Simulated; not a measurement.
Molecular dynamics of Li₉Ta₂O₁₀

Input file:

```yaml
accuracy: low
crystal:
  lattice:
    - [-9.771343, 0.0, 0.0]
    - [0.0, -4.035533, 0.0]
    - [-1.870757, 0.0, 5.537468]
  atoms:
    - { symbol: Li, position: [0.2137634, 0.5, 0.6544611] }
    - { symbol: Li, position: [0.1910152, 0.5, 0.139129] }
    - { symbol: Li, position: [0.5, 0.5, 0.5] }
    - { symbol: Li, position: [0.8089848, 0.5, 0.860871] }
    - { symbol: Li, position: [0.7862366, 0.5, 0.3455389] }
    - { symbol: Ta, position: [0.5, 0.5, 0.0] }
    - { symbol: O, position: [0.3532766, 0.5, 0.8265681] }
    - { symbol: O, position: [0.3425961, 0.5, 0.3188178] }
    - { symbol: O, position: [0.0, 0.5, 0.0] }
    - { symbol: O, position: [0.6574039, 0.5, 0.6811822] }
    - { symbol: O, position: [0.6467234, 0.5, 0.1734319] }
    - { symbol: Li, position: [0.6910153, 0.0, 0.139129] }
    - { symbol: Li, position: [0.0, 0.0, 0.5] }
    - { symbol: Li, position: [0.3089848, 0.0, 0.860871] }
    - { symbol: Li, position: [0.2862366, 0.0, 0.3455389] }
    - { symbol: Ta, position: [0.0, 0.0, 0.0] }
    - { symbol: O, position: [0.8532766, 0.0, 0.8265681] }
    - { symbol: O, position: [0.8425961, 0.0, 0.3188178] }
    - { symbol: O, position: [0.5, 0.0, 0.0] }
    - { symbol: O, position: [0.1574039, 0.0, 0.6811822] }
    - { symbol: O, position: [0.1467234, 0.0, 0.1734319] }
basis:
  ecutwfc: 420.0
kpoints:
  mp_grid: { grid: [1, 3, 2] }
hamiltonian:
  xc: pbe
scf:
  occupations: { method: fermi_dirac, width: 0.05 }
  lower_state_search: "off"
md:
  timestep: 1
  n_steps: 130
  ensemble: npt_langevin
  temperature: 500.0
  initial_velocities: maxwell_boltzmann
  seed: 19732
  friction: 0.02
  pressure: 1.0
  fix_cell: [shape]
```

Run as:

```bash
$ dft run input.yaml --threads 1 --pin off --max-ram 3072MiB --backend cpu --events-out ev --progress --plain --runs-dir out
```

It starts from an unrelaxed structure (largest force component 1.09 eV/Å).

Output, in part (step lines):

```
md step     0: t =     0.00 fs  T =   476.2 K  F+E_penalty+E_count = -27403.03183209 eV  E_kin = 1.292600 eV  conserved = -27400.60842756 eV  P_inst = -0.4801 GPa  V = 218.3566 Å³  selection 1  (14 SCF iters)
md step     1: t =     1.00 fs  T =   473.4 K  F+E_penalty+E_count = -27403.04109414 eV  E_kin = 1.285033 eV  conserved = -27400.60842933 eV  P_inst = -0.3617 GPa  V = 218.3622 Å³  selection 1  (14 SCF iters)
md step     2: t =     2.00 fs  T =   532.3 K  F+E_penalty+E_count = -27403.04131058 eV  E_kin = 1.444892 eV  conserved = -27400.60872683 eV  P_inst = -0.0878 GPa  V = 218.3914 Å³  selection 1  (14 SCF iters)
md step     3: t =     3.00 fs  T =   551.8 K  F+E_penalty+E_count = -27403.03110167 eV  E_kin = 1.497925 eV  conserved = -27400.60887881 eV  P_inst = 0.2187 GPa  V = 218.4153 Å³  selection 1  (14 SCF iters)
md step     4: t =     4.00 fs  T =   533.2 K  F+E_penalty+E_count = -27403.00782457 eV  E_kin = 1.447457 eV  conserved = -27400.60883643 eV  P_inst = 0.5615 GPa  V = 218.3712 Å³  selection 1  (14 SCF iters)
md step     5: t =     5.00 fs  T =   489.9 K  F+E_penalty+E_count = -27402.97051870 eV  E_kin = 1.329717 eV  conserved = -27400.60883505 eV  P_inst = 0.9587 GPa  V = 218.2540 Å³  selection 1  (9 SCF iters)
md step     6: t =     6.00 fs  T =   460.7 K  F+E_penalty+E_count = -27402.92063764 eV  E_kin = 1.250499 eV  conserved = -27400.60872503 eV  P_inst = 1.4294 GPa  V = 218.1007 Å³  selection 1  (9 SCF iters)
md step     7: t =     7.00 fs  T =   452.0 K  F+E_penalty+E_count = -27402.86116559 eV  E_kin = 1.226964 eV  conserved = -27400.60853965 eV  P_inst = 1.9159 GPa  V = 217.9460 Å³  selection 1  (10 SCF iters)
[... lines left out ...]
```

The steps, from the saved trajectory:

```tsv
time (fs)	T (K)	potential energy less start (eV)	conserved less start (meV/atom)	P (GPa)	volume (Å³)
0.0	476	0.000	0.00	-0.5	218.4
4.0	533	0.024	-0.02	0.6	218.4
8.0	412	0.234	0.01	2.4	217.8
12.0	376	0.508	0.03	4.5	216.8
16.0	317	0.724	0.04	6.1	216.0
20.0	292	0.751	0.03	6.1	216.2
24.0	350	0.764	0.01	5.4	216.9
28.0	358	0.773	0.00	3.7	218.6
32.0	368	0.813	0.01	1.4	221.1
36.0	442	0.836	0.02	-0.4	223.1
40.0	502	0.838	0.02	-1.3	224.1
44.0	566	0.769	0.01	-1.4	224.4
48.0	643	0.757	0.00	-0.6	223.7
52.0	613	0.828	-0.01	0.7	222.6
56.0	559	0.962	-0.01	1.9	221.7
60.0	497	1.177	0.01	2.8	221.2
64.0	343	1.316	0.05	2.8	221.0
68.0	358	1.284	0.04	2.0	221.7
72.0	519	1.165	0.01	1.0	222.7
76.0	506	1.053	0.02	0.1	223.9
80.0	560	0.960	0.01	-0.3	224.9
84.0	691	0.927	-0.01	-0.3	226.1
88.0	690	0.944	0.00	-0.2	226.9
92.0	563	0.999	0.02	0.1	227.3
96.0	593	1.018	0.02	0.1	227.9
100.0	658	0.984	0.01	-0.1	228.3
104.0	619	0.999	0.01	-0.2	228.3
108.0	591	1.045	0.01	0.0	227.9
112.0	494	1.119	0.01	0.1	227.8
116.0	493	1.191	0.01	0.4	227.5
120.0	465	1.285	0.02	0.1	227.5
124.0	478	1.303	0.03	-0.2	227.4
128.0	522	1.187	0.02	-0.5	226.9
```

All steps were run. The conserved energy stayed within 0.05 meV per atom of its start (net change 0.018 meV per atom), so the integration is sound. A run of 0.13 ps of so small a system gives no equilibrium averages. Limits of this set-up: coarse k mesh, odd electron count without spin, low accuracy level. The cell's volume went from 218 to 227 Å³.

Mean squared displacements from the first frame to the last, about the centre of mass, the cell's change included: Li 0.07 Å², Ta 0.02 Å², O 0.05 Å².

Last frame:

```xyz
21
Lattice="-9.8928 0.0000 0.0000 0.0000 -4.0857 0.0000 -1.8940 0.0000 5.6063" Properties=species:S:1:pos:R:3
Li -3.555 -2.462 3.798
Li -2.318 -2.273 0.897
Li -6.142 -2.384 2.867
Li -9.663 -2.340 4.480
Li -8.535 -1.948 2.090
Ta -5.168 -2.358 0.044
O -5.270 -2.244 4.875
O -4.390 -2.173 1.879
O -0.323 -2.260 0.095
O -7.872 -2.132 3.797
O -6.957 -2.249 0.892
Li -7.048 -0.282 0.693
Li -1.335 -0.081 3.002
Li -4.848 -0.203 4.975
Li -3.771 -0.490 2.105
Ta -0.162 -0.090 0.144
O -10.299 -0.024 4.688
O -8.855 -0.076 1.612
O -5.216 -0.156 -0.177
O -3.123 -0.305 3.957
O -1.991 -0.248 1.250
```

The run took 15 min on 1 thread of Arm Neoverse V1, on a shared host, peak memory 0.49 GiB.
